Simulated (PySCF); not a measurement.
# Ways to converge the SCF of PSe⁻ (triplet)

Aim: find out which solver settings change the answer for PSe⁻ (triplet).

Computed with PySCF 2.14.0. Level: each script names its method and basis.

3 further runs of the same task are left out: 3 that didn't finish.

## 1. Where the work starts

PSe⁻ (triplet): 2 atoms, charge -1, spin multiplicity 3.

Bond lengths: P1–Se2 2.280 Å.

## 2. The base run

File input.py:

```python
from pyscf import gto, scf, mp

mol = gto.M(
    atom='P 0 0 0; Se 0 0 2.28',
    basis='6-31g*',
    charge=-1,
    spin=2,
    verbose=4,
)
mf = scf.UHF(mol)
mf.kernel()
mp.MP2(mf, frozen=14).kernel()
mf.dip_moment()
print('orbital energies (hartree):', [e[max(0, n-3):n+3].round(4) for e, n in zip(mf.mo_energy, mol.nelec)])
```

Command:

```console
OMP_NUM_THREADS=1 python input.py
```

The log of this run is left out.

It gives: E(SCF) = -2740.296752 Eh, 14 cycles, E(MP2) − E(SCF) = -0.33239 Eh, ⟨S²⟩ = 2.024.

The bond length is a typed value, not an optimised one. The dipole of an ion depends on the origin. The triplet is typed in the script; nothing here shows that it is the ground state.

## 3. Initial guess chk

Variant 1 changes initial guess: minao → chk.

Edit input.py of step 2 so:

```diff
@@ -10,2 +10,3 @@
 mf = scf.UHF(mol)
+mf.init_guess = 'chk'
 mf.kernel()
```

Command:

```console
OMP_NUM_THREADS=1 python input.py
```

Output:

```text
PySCF version 2.14.0

[INPUT] verbose = 4
[INPUT] num. atoms = 2
[INPUT] num. electrons = 50
[INPUT] charge = -1
[INPUT] spin (= nelec alpha-beta = 2S) = 2
[INPUT] symmetry False subgroup None
[INPUT] Mole.unit = angstrom
[INPUT] Symbol           X                Y                Z      unit          X                Y                Z       unit  Magmom
[INPUT]  1 P      0.000000000000   0.000000000000   0.000000000000 AA    0.000000000000   0.000000000000   0.000000000000 Bohr   0.0
[INPUT]  2 Se     0.000000000000   0.000000000000   2.280000000000 AA    0.000000000000   0.000000000000   4.308575564008 Bohr   0.0

nuclear repulsion = 118.368586653158
number of shells = 20
number of NR pGTOs = 146
number of NR cGTOs = 50
basis = 6-31g*
ecp = {}

******** <class 'pyscf.scf.uhf.UHF'> ********
method = UHF
initial guess = chk
damping factor = 0
level_shift factor = 0
DIIS = <class 'pyscf.scf.diis.CDIIS'>
diis_start_cycle = 1
diis_space = 8
diis_damp = 0
SCF conv_tol = 1e-09
SCF conv_tol_grad = None
SCF max_cycles = 50
direct_scf = True
direct_scf_tol = 1e-13
number electrons alpha = 26  beta = 24
Set gradient conv threshold to 3.16228e-05

init E= -2739.07846748422
[... the frontier-level lines of each cycle are left out ...]

cycle= 1 E= -2740.26471127828  delta_E= -1.19  |g|= 0.165  |ddm|=  1.3
cycle= 2 E= -2740.28549401593  delta_E= -0.0208  |g|= 0.109  |ddm|= 0.46
cycle= 3 E= -2740.29350324422  delta_E= -0.00801  |g|= 0.0326  |ddm|= 0.151
cycle= 4 E= -2740.29541744997  delta_E= -0.00191  |g|= 0.0159  |ddm|= 0.078
cycle= 5 E= -2740.2962749362  delta_E= -0.000857  |g|= 0.00817  |ddm|= 0.0617
cycle= 6 E= -2740.29665424066  delta_E= -0.000379  |g|= 0.00374  |ddm|= 0.0497
cycle= 7 E= -2740.29673758095  delta_E= -8.33e-05  |g|= 0.00149  |ddm|= 0.0274
cycle= 8 E= -2740.29674896862  delta_E= -1.14e-05  |g|= 0.000663  |ddm|= 0.0106
cycle= 9 E= -2740.29675101787  delta_E= -2.05e-06  |g|= 0.000365  |ddm|= 0.00484
cycle= 10 E= -2740.29675151109  delta_E= -4.93e-07  |g|= 0.000245  |ddm|= 0.00182
cycle= 11 E= -2740.29675189115  delta_E= -3.8e-07  |g|= 8.74e-05  |ddm|= 0.00248
cycle= 12 E= -2740.29675193516  delta_E= -4.4e-08  |g|= 2.57e-05  |ddm|= 0.000921
cycle= 13 E= -2740.29675193674  delta_E= -1.58e-09  |g|= 1.58e-05  |ddm|= 0.000147
cycle= 14 E= -2740.29675193707  delta_E= -3.3e-10  |g|= 4.44e-06  |ddm|= 6.93e-05
Extra cycle  E= -2740.2967519371  delta_E= -3.27e-11  |g|= 2.51e-06  |ddm|= 1.11e-05
converged SCF energy = -2740.2967519371  <S^2> = 2.0244224  2S+1 = 3.0162377

******** <class 'pyscf.mp.ump2.UMP2'> ********
nocc = (np.int64(12), np.int64(10)), nmo = (36, 36)
frozen orbitals 14
E(UMP2) = -2740.62914150297  E_corr = -0.332389565861763
E(SCS-UMP2) = -2740.60508134255  E_corr = -0.308329405441775
E_corr(same-spin) = -0.104467007991162
E_corr(oppo-spin) = -0.227922557870601

WARN: System has nonzero charge -1; the dipole moment is origin-dependent.
Location of origin: [0. 0. 0.]

Dipole moment(X, Y, Z, Debye): -0.00000, -0.00000, -7.68822
orbital energies (hartree): [array([-0.1895, -0.0882, -0.0882,  0.3017,  0.5504,  0.5923]), array([-0.1655, -0.1064, -0.1064,  0.2475,  0.2475,  0.33  ])]
```

It took 2.1 s on 1 thread of Arm Neoverse N1, shared host.

Result: E(SCF) = -2740.296752 Eh (no change), 14 cycles, E(MP2) − E(SCF) = -0.33239 Eh, ⟨S²⟩ = 2.024.

## 4. Damping 0.5

Variant 2 changes damping: none → 0.5.

Edit input.py of step 2 so:

```diff
@@ -10,2 +10,4 @@
 mf = scf.UHF(mol)
+mf.damp = 0.5
+mf.diis_start_cycle = 8
 mf.kernel()
```

Command:

```console
OMP_NUM_THREADS=1 python input.py
```

Output:

```text
[... 22 set-up lines left out, the same as in an earlier log ...]
initial guess = minao
damping factor = 0.5
[... 2 set-up lines left out, the same as in an earlier log ...]
diis_start_cycle = 8
[... 9 set-up lines left out, the same as in an earlier log ...]
init E= -2739.07846748422
[... the frontier-level lines of each cycle are left out ...]

cycle= 1 E= -2740.26471127828  delta_E= -1.19  |g|= 0.165  |ddm|=  1.3
cycle= 2 E= -2740.28588882281  delta_E= -0.0212  |g|= 0.0724  |ddm|= 0.245
cycle= 3 E= -2740.29052762367  delta_E= -0.00464  |g|= 0.048  |ddm|= 0.0878
cycle= 4 E= -2740.29282884552  delta_E= -0.0023  |g|= 0.0341  |ddm|= 0.0575
cycle= 5 E= -2740.29413097153  delta_E= -0.0013  |g|= 0.0255  |ddm|= 0.0412
cycle= 6 E= -2740.29493279492  delta_E= -0.000802  |g|= 0.0197  |ddm|= 0.0314
cycle= 7 E= -2740.29545594796  delta_E= -0.000523  |g|= 0.0157  |ddm|= 0.0249
cycle= 8 E= -2740.29609910766  delta_E= -0.000643  |g|= 0.01  |ddm|= 0.0404
cycle= 9 E= -2740.29640361225  delta_E= -0.000305  |g|= 0.00702  |ddm|= 0.0271
cycle= 10 E= -2740.29671493889  delta_E= -0.000311  |g|= 0.00237  |ddm|= 0.0531
cycle= 11 E= -2740.29674533405  delta_E= -3.04e-05  |g|= 0.00134  |ddm|= 0.0159
cycle= 12 E= -2740.29674963493  delta_E= -4.3e-06  |g|= 0.000582  |ddm|= 0.00551
cycle= 13 E= -2740.29675123346  delta_E= -1.6e-06  |g|= 0.000343  |ddm|= 0.00442
cycle= 14 E= -2740.29675164597  delta_E= -4.13e-07  |g|= 0.000213  |ddm|= 0.00186
cycle= 15 E= -2740.29675188871  delta_E= -2.43e-07  |g|= 9.85e-05  |ddm|= 0.00186
cycle= 16 E= -2740.29675193431  delta_E= -4.56e-08  |g|= 2.58e-05  |ddm|= 0.000892
cycle= 17 E= -2740.29675193685  delta_E= -2.53e-09  |g|= 9.59e-06  |ddm|= 0.000187
cycle= 18 E= -2740.29675193709  delta_E= -2.48e-10  |g|= 3.38e-06  |ddm|= 5.39e-05
Extra cycle  E= -2740.29675193711  delta_E= -1.73e-11  |g|= 1.89e-06  |ddm|= 7.84e-06
converged SCF energy = -2740.29675193711  <S^2> = 2.0244228  2S+1 = 3.0162379

******** <class 'pyscf.mp.ump2.UMP2'> ********
nocc = (np.int64(12), np.int64(10)), nmo = (36, 36)
frozen orbitals 14
E(UMP2) = -2740.62914096298  E_corr = -0.332389025867247
E(SCS-UMP2) = -2740.60508088573  E_corr = -0.3083289486179
E_corr(same-spin) = -0.104466787410919
E_corr(oppo-spin) = -0.227922238456328

WARN: System has nonzero charge -1; the dipole moment is origin-dependent.
Location of origin: [0. 0. 0.]

Dipole moment(X, Y, Z, Debye):  0.00000,  0.00000, -7.68825
orbital energies (hartree): [array([-0.1895, -0.0882, -0.0882,  0.3017,  0.5504,  0.5923]), array([-0.1655, -0.1064, -0.1064,  0.2475,  0.2475,  0.33  ])]
```

Wall time 2.2 s (1 thread of Arm Neoverse N1, shared host).

This run: E(SCF) = -2740.296752 Eh (no change), 18 cycles, E(MP2) − E(SCF) = -0.33239 Eh, ⟨S²⟩ = 2.024.

The script also starts DIIS later, which adds to the count of cycles.

## 5. Initial guess 1e

Variant 3 changes initial guess: minao → 1e.

Edit input.py of step 2 so:

```diff
@@ -10,2 +10,3 @@
 mf = scf.UHF(mol)
+mf.init_guess = '1e'
 mf.kernel()
```

Command:

```console
OMP_NUM_THREADS=1 python input.py
```

Output:

```text
[... 22 set-up lines left out, the same as in an earlier log ...]
initial guess = 1e
[... 13 set-up lines left out, the same as in an earlier log ...]
Initial guess from hcore.
[... the frontier-level lines of each cycle are left out ...]
[... 1 set-up line left out, the same as in an earlier log ...]
[... 1 set-up line left out, the same as in an earlier log ...]
init E= -2663.92210247525
cycle= 1 E= -2445.4914288397  delta_E=  218  |g|= 11.8  |ddm|= 30.4
cycle= 2 E= -2534.81339517685  delta_E= -89.3  |g|= 6.66  |ddm|= 30.8
cycle= 3 E= -2592.40238738728  delta_E= -57.6  |g|= 6.79  |ddm|=   15
cycle= 4 E= -2737.78033462839  delta_E= -145  |g|= 3.32  |ddm|= 9.79
cycle= 5 E= -2739.96679875571  delta_E= -2.19  |g|= 0.863  |ddm|= 3.09
cycle= 6 E= -2740.28300638203  delta_E= -0.316  |g|= 0.238  |ddm|= 1.18
cycle= 7 E= -2740.29334484083  delta_E= -0.0103  |g|= 0.0907  |ddm|= 0.16
cycle= 8 E= -2740.29638184522  delta_E= -0.00304  |g|= 0.0284  |ddm|= 0.0878
cycle= 9 E= -2740.29672421055  delta_E= -0.000342  |g|= 0.00415  |ddm|= 0.0402
cycle= 10 E= -2740.29674125977  delta_E= -1.7e-05  |g|= 0.00167  |ddm|= 0.00804
cycle= 11 E= -2740.29674897837  delta_E= -7.72e-06  |g|= 0.000841  |ddm|= 0.00703
cycle= 12 E= -2740.29675138889  delta_E= -2.41e-06  |g|= 0.000279  |ddm|= 0.005
cycle= 13 E= -2740.29675179721  delta_E= -4.08e-07  |g|= 0.00014  |ddm|= 0.00208
cycle= 14 E= -2740.29675190661  delta_E= -1.09e-07  |g|= 6.58e-05  |ddm|= 0.00131
cycle= 15 E= -2740.29675192762  delta_E= -2.1e-08  |g|= 3.53e-05  |ddm|= 0.000473
cycle= 16 E= -2740.29675193604  delta_E= -8.42e-09  |g|= 1.35e-05  |ddm|= 0.000347
cycle= 17 E= -2740.29675193702  delta_E= -9.8e-10  |g|= 4.33e-06  |ddm|= 9.99e-05
Extra cycle  E= -2740.29675193707  delta_E= -5.32e-11  |g|= 2.73e-06  |ddm|= 1.21e-05
converged SCF energy = -2740.29675193707  <S^2> = 2.0244219  2S+1 = 3.0162373

******** <class 'pyscf.mp.ump2.UMP2'> ********
nocc = (np.int64(12), np.int64(10)), nmo = (36, 36)
frozen orbitals 14
E(UMP2) = -2740.62914194988  E_corr = -0.332390012807275
E(SCS-UMP2) = -2740.60508172321  E_corr = -0.308329786139793
E_corr(same-spin) = -0.10446718757185
E_corr(oppo-spin) = -0.227922825235425

WARN: System has nonzero charge -1; the dipole moment is origin-dependent.
Location of origin: [0. 0. 0.]

Dipole moment(X, Y, Z, Debye): -0.00000, -0.00000, -7.68820
orbital energies (hartree): [array([-0.1895, -0.0882, -0.0882,  0.3017,  0.5504,  0.5923]), array([-0.1655, -0.1064, -0.1064,  0.2475,  0.2475,  0.33  ])]
```

Run time: 2.1 s. Hardware: 1 thread of Arm Neoverse N1, shared host.

Result: E(SCF) = -2740.296752 Eh (no change), 17 cycles, E(MP2) − E(SCF) = -0.33239 Eh, ⟨S²⟩ = 2.024.

## 6. DIIS space 20

Variant 4 changes DIIS space: default → 20.

Edit input.py of step 2 so:

```diff
@@ -10,2 +10,3 @@
 mf = scf.UHF(mol)
+mf.diis_space = 20
 mf.kernel()
```

Command:

```console
OMP_NUM_THREADS=1 python input.py
```

Output:

```text
[... 27 set-up lines left out, the same as in an earlier log ...]
diis_space = 20
[... 8 set-up lines left out, the same as in an earlier log ...]
init E= -2739.07846748422
[... the frontier-level lines of each cycle are left out ...]

cycle= 1 E= -2740.26471127828  delta_E= -1.19  |g|= 0.165  |ddm|=  1.3
cycle= 2 E= -2740.28549401593  delta_E= -0.0208  |g|= 0.109  |ddm|= 0.46
cycle= 3 E= -2740.29350324422  delta_E= -0.00801  |g|= 0.0326  |ddm|= 0.151
cycle= 4 E= -2740.29541744997  delta_E= -0.00191  |g|= 0.0159  |ddm|= 0.078
cycle= 5 E= -2740.2962749362  delta_E= -0.000857  |g|= 0.00817  |ddm|= 0.0617
cycle= 6 E= -2740.29665424066  delta_E= -0.000379  |g|= 0.00374  |ddm|= 0.0497
cycle= 7 E= -2740.29673758095  delta_E= -8.33e-05  |g|= 0.00149  |ddm|= 0.0274
cycle= 8 E= -2740.29674896862  delta_E= -1.14e-05  |g|= 0.000663  |ddm|= 0.0106
cycle= 9 E= -2740.29675101787  delta_E= -2.05e-06  |g|= 0.000365  |ddm|= 0.00484
cycle= 10 E= -2740.2967515215  delta_E= -5.04e-07  |g|= 0.000242  |ddm|= 0.00187
cycle= 11 E= -2740.29675190355  delta_E= -3.82e-07  |g|= 7.56e-05  |ddm|= 0.00259
cycle= 12 E= -2740.29675193584  delta_E= -3.23e-08  |g|= 1.94e-05  |ddm|= 0.000785
cycle= 13 E= -2740.29675193706  delta_E= -1.22e-09  |g|= 4.67e-06  |ddm|= 0.000133
cycle= 14 E= -2740.29675193712  delta_E= -5.59e-11  |g|= 6.07e-07  |ddm|= 2.87e-05
Extra cycle  E= -2740.29675193712  delta_E= -1.36e-12  |g|= 3.05e-07  |ddm|= 1.59e-06
converged SCF energy = -2740.29675193712  <S^2> = 2.0244232  2S+1 = 3.0162382

******** <class 'pyscf.mp.ump2.UMP2'> ********
nocc = (np.int64(12), np.int64(10)), nmo = (36, 36)
frozen orbitals 14
E(UMP2) = -2740.62914111155  E_corr = -0.332389174434052
E(SCS-UMP2) = -2740.60508100935  E_corr = -0.308329072226124
E_corr(same-spin) = -0.104466850493928
E_corr(oppo-spin) = -0.227922323940123

WARN: System has nonzero charge -1; the dipole moment is origin-dependent.
Location of origin: [0. 0. 0.]

Dipole moment(X, Y, Z, Debye): -0.00000,  0.00000, -7.68824
orbital energies (hartree): [array([-0.1895, -0.0882, -0.0882,  0.3017,  0.5504,  0.5923]), array([-0.1655, -0.1064, -0.1064,  0.2475,  0.2475,  0.33  ])]
```

It took 2.1 s on 1 thread of Arm Neoverse N1, shared host.

Outcome: E(SCF) = -2740.296752 Eh (no change), 14 cycles, E(MP2) − E(SCF) = -0.33239 Eh, ⟨S²⟩ = 2.024.

## 7. DIIS space 12

Variant 5 changes DIIS space: default → 12.

Edit input.py of step 2 so:

```diff
@@ -10,2 +10,3 @@
 mf = scf.UHF(mol)
+mf.diis_space = 12
 mf.kernel()
```

Command:

```console
OMP_NUM_THREADS=1 python input.py
```

Output:

```text
[... 27 set-up lines left out, the same as in an earlier log ...]
diis_space = 12
[... 8 set-up lines left out, the same as in an earlier log ...]
init E= -2739.07846748422
[... the frontier-level lines of each cycle are left out ...]

cycle= 1 E= -2740.26471127828  delta_E= -1.19  |g|= 0.165  |ddm|=  1.3
cycle= 2 E= -2740.28549401593  delta_E= -0.0208  |g|= 0.109  |ddm|= 0.46
cycle= 3 E= -2740.29350324422  delta_E= -0.00801  |g|= 0.0326  |ddm|= 0.151
cycle= 4 E= -2740.29541744997  delta_E= -0.00191  |g|= 0.0159  |ddm|= 0.078
cycle= 5 E= -2740.2962749362  delta_E= -0.000857  |g|= 0.00817  |ddm|= 0.0617
cycle= 6 E= -2740.29665424066  delta_E= -0.000379  |g|= 0.00374  |ddm|= 0.0497
cycle= 7 E= -2740.29673758095  delta_E= -8.33e-05  |g|= 0.00149  |ddm|= 0.0274
cycle= 8 E= -2740.29674896862  delta_E= -1.14e-05  |g|= 0.000663  |ddm|= 0.0106
cycle= 9 E= -2740.29675101787  delta_E= -2.05e-06  |g|= 0.000365  |ddm|= 0.00484
cycle= 10 E= -2740.2967515215  delta_E= -5.04e-07  |g|= 0.000242  |ddm|= 0.00187
cycle= 11 E= -2740.29675190355  delta_E= -3.82e-07  |g|= 7.56e-05  |ddm|= 0.00259
cycle= 12 E= -2740.29675193584  delta_E= -3.23e-08  |g|= 1.94e-05  |ddm|= 0.000785
cycle= 13 E= -2740.29675193706  delta_E= -1.22e-09  |g|= 4.67e-06  |ddm|= 0.000133
cycle= 14 E= -2740.29675193712  delta_E= -5.64e-11  |g|= 6.36e-07  |ddm|= 2.81e-05
Extra cycle  E= -2740.29675193712  delta_E=    0  |g|= 2.98e-07  |ddm|= 1.63e-06
converged SCF energy = -2740.29675193712  <S^2> = 2.0244231  2S+1 = 3.0162381

******** <class 'pyscf.mp.ump2.UMP2'> ********
nocc = (np.int64(12), np.int64(10)), nmo = (36, 36)
frozen orbitals 14
E(UMP2) = -2740.62914112663  E_corr = -0.332389189506414
E(SCS-UMP2) = -2740.60508102218  E_corr = -0.308329085058771
E_corr(same-spin) = -0.104466856556452
E_corr(oppo-spin) = -0.227922332949962

WARN: System has nonzero charge -1; the dipole moment is origin-dependent.
Location of origin: [0. 0. 0.]

Dipole moment(X, Y, Z, Debye): -0.00000, -0.00000, -7.68824
orbital energies (hartree): [array([-0.1895, -0.0882, -0.0882,  0.3017,  0.5504,  0.5923]), array([-0.1655, -0.1064, -0.1064,  0.2475,  0.2475,  0.33  ])]
```

Run time: 2.2 s. Hardware: 1 thread of Arm Neoverse N1, shared host.

This run: E(SCF) = -2740.296752 Eh (no change), 14 cycles, E(MP2) − E(SCF) = -0.33239 Eh, ⟨S²⟩ = 2.024.

## 8. Level shift 0.1 hartree

Variant 6 changes level shift: none → 0.1 hartree.

Edit input.py of step 2 so:

```diff
@@ -10,2 +10,3 @@
 mf = scf.UHF(mol)
+mf.level_shift = 0.1
 mf.kernel()
```

Command:

```console
OMP_NUM_THREADS=1 python input.py
```

Output:

```text
[... 24 set-up lines left out, the same as in an earlier log ...]
level_shift factor = 0.1
[... 11 set-up lines left out, the same as in an earlier log ...]
init E= -2739.07846748422
[... the frontier-level lines of each cycle are left out ...]

cycle= 1 E= -2740.26410113897  delta_E= -1.19  |g|= 0.168  |ddm|= 1.29
cycle= 2 E= -2740.28800866707  delta_E= -0.0239  |g|= 0.0898  |ddm|= 0.414
cycle= 3 E= -2740.29326090399  delta_E= -0.00525  |g|= 0.0303  |ddm|=  0.1
cycle= 4 E= -2740.29496101741  delta_E= -0.0017  |g|= 0.0181  |ddm|= 0.0628
cycle= 5 E= -2740.29592271076  delta_E= -0.000962  |g|= 0.0102  |ddm|= 0.0569
cycle= 6 E= -2740.29643606336  delta_E= -0.000513  |g|= 0.00614  |ddm|= 0.0456
cycle= 7 E= -2740.29667278721  delta_E= -0.000237  |g|= 0.00306  |ddm|= 0.038
cycle= 8 E= -2740.2967325192  delta_E= -5.97e-05  |g|= 0.00159  |ddm|= 0.0197
cycle= 9 E= -2740.29674830436  delta_E= -1.58e-05  |g|= 0.000705  |ddm|= 0.0115
cycle= 10 E= -2740.29675114891  delta_E= -2.84e-06  |g|= 0.000327  |ddm|= 0.00537
cycle= 11 E= -2740.29675171385  delta_E= -5.65e-07  |g|= 0.00017  |ddm|= 0.00242
cycle= 12 E= -2740.29675189808  delta_E= -1.84e-07  |g|= 7.09e-05  |ddm|= 0.00159
cycle= 13 E= -2740.29675192763  delta_E= -2.95e-08  |g|= 4.09e-05  |ddm|= 0.000583
cycle= 14 E= -2740.29675193593  delta_E= -8.3e-09  |g|= 1.53e-05  |ddm|= 0.000367
cycle= 15 E= -2740.29675193701  delta_E= -1.08e-09  |g|= 4.69e-06  |ddm|= 0.000143
cycle= 16 E= -2740.29675193711  delta_E= -9.64e-11  |g|= 1.57e-06  |ddm|= 4.68e-05
Extra cycle  E= -2740.29675193712  delta_E= -9.09e-12  |g|= 8.21e-07  |ddm|= 7.06e-06
converged SCF energy = -2740.29675193712  <S^2> = 2.024423  2S+1 = 3.016238

******** <class 'pyscf.mp.ump2.UMP2'> ********
nocc = (np.int64(12), np.int64(10)), nmo = (36, 36)
frozen orbitals 14
E(UMP2) = -2740.62914098092  E_corr = -0.332389043806993
E(SCS-UMP2) = -2740.60508090109  E_corr = -0.308328963973935
E_corr(same-spin) = -0.104466794532065
E_corr(oppo-spin) = -0.227922249274928

WARN: System has nonzero charge -1; the dipole moment is origin-dependent.
Location of origin: [0. 0. 0.]

Dipole moment(X, Y, Z, Debye):  0.00000,  0.00000, -7.68824
orbital energies (hartree): [array([-0.1895, -0.0882, -0.0882,  0.3017,  0.5504,  0.5923]), array([-0.1655, -0.1064, -0.1064,  0.2475,  0.2475,  0.33  ])]
```

It took 2.1 s on 1 thread of Arm Neoverse N1, shared host.

This run: E(SCF) = -2740.296752 Eh (no change), 16 cycles, E(MP2) − E(SCF) = -0.33239 Eh, ⟨S²⟩ = 2.024.

## 9. Comparison

| run | E(SCF) (hartree) | from base (eV) | cycles | gap, α spin (eV) | after the SCF |
| --- | --- | --- | --- | --- | --- |
| base | -2740.296752 | 0 | 14 | 10.61 | MP2 correlation -9.045 eV, core frozen |
| initial guess chk | -2740.296752 | 0.0000 | 14 | 10.61 | MP2 correlation -9.045 eV, core frozen |
| damping 0.5 | -2740.296752 | 0.0000 | 18 | 10.61 | MP2 correlation -9.045 eV, core frozen |
| initial guess 1e | -2740.296752 | 0.0000 | 17 | 10.61 | MP2 correlation -9.045 eV, core frozen |
| DIIS space 20 | -2740.296752 | 0.0000 | 14 | 10.61 | MP2 correlation -9.045 eV, core frozen |
| DIIS space 12 | -2740.296752 | 0.0000 | 14 | 10.61 | MP2 correlation -9.045 eV, core frozen |
| level shift 0.1 hartree | -2740.296752 | 0.0000 | 16 | 10.61 | MP2 correlation -9.045 eV, core frozen |

Wall time on 1 thread of Arm Neoverse N1, shared host, start-up included: base 2.3 s; initial guess chk 2.1 s; damping 0.5 2.2 s; initial guess 1e 2.1 s; DIIS space 20 2.1 s; DIIS space 12 2.2 s; level shift 0.1 hartree 2.1 s.

Distance from each run's final energy (log10 hartree) by cycle:

| run | cycle 1 | cycle 2 | cycle 3 | cycle 5 | cycle 8 | cycle 12 |
| --- | --- | --- | --- | --- | --- | --- |
| base | -1.5 | -1.9 | -2.5 | -3.3 | -5.5 | -8.7 |
| initial guess chk | -1.5 | -1.9 | -2.5 | -3.3 | -5.5 | -8.7 |
| damping 0.5 | -1.5 | -2.0 | -2.2 | -2.6 | -3.2 | -5.6 |
| initial guess 1e | 2.5 | 2.3 | 2.2 | -0.5 | -3.4 | -6.3 |
| DIIS space 20 | -1.5 | -1.9 | -2.5 | -3.3 | -5.5 | -8.9 |
| DIIS space 12 | -1.5 | -1.9 | -2.5 | -3.3 | -5.5 | -8.9 |
| level shift 0.1 hartree | -1.5 | -2.1 | -2.5 | -3.1 | -4.7 | -7.4 |

In words: No change of the SCF energy comes from initial guess chk or damping 0.5 or initial guess 1e or DIIS space 20 or DIIS space 12 or level shift 0.1 hartree. PySCF falls back to minao for a guess that it doesn't know or can't read, so that run repeats the base. The base needs 14 cycles and the run with damping 0.5 needs 18.
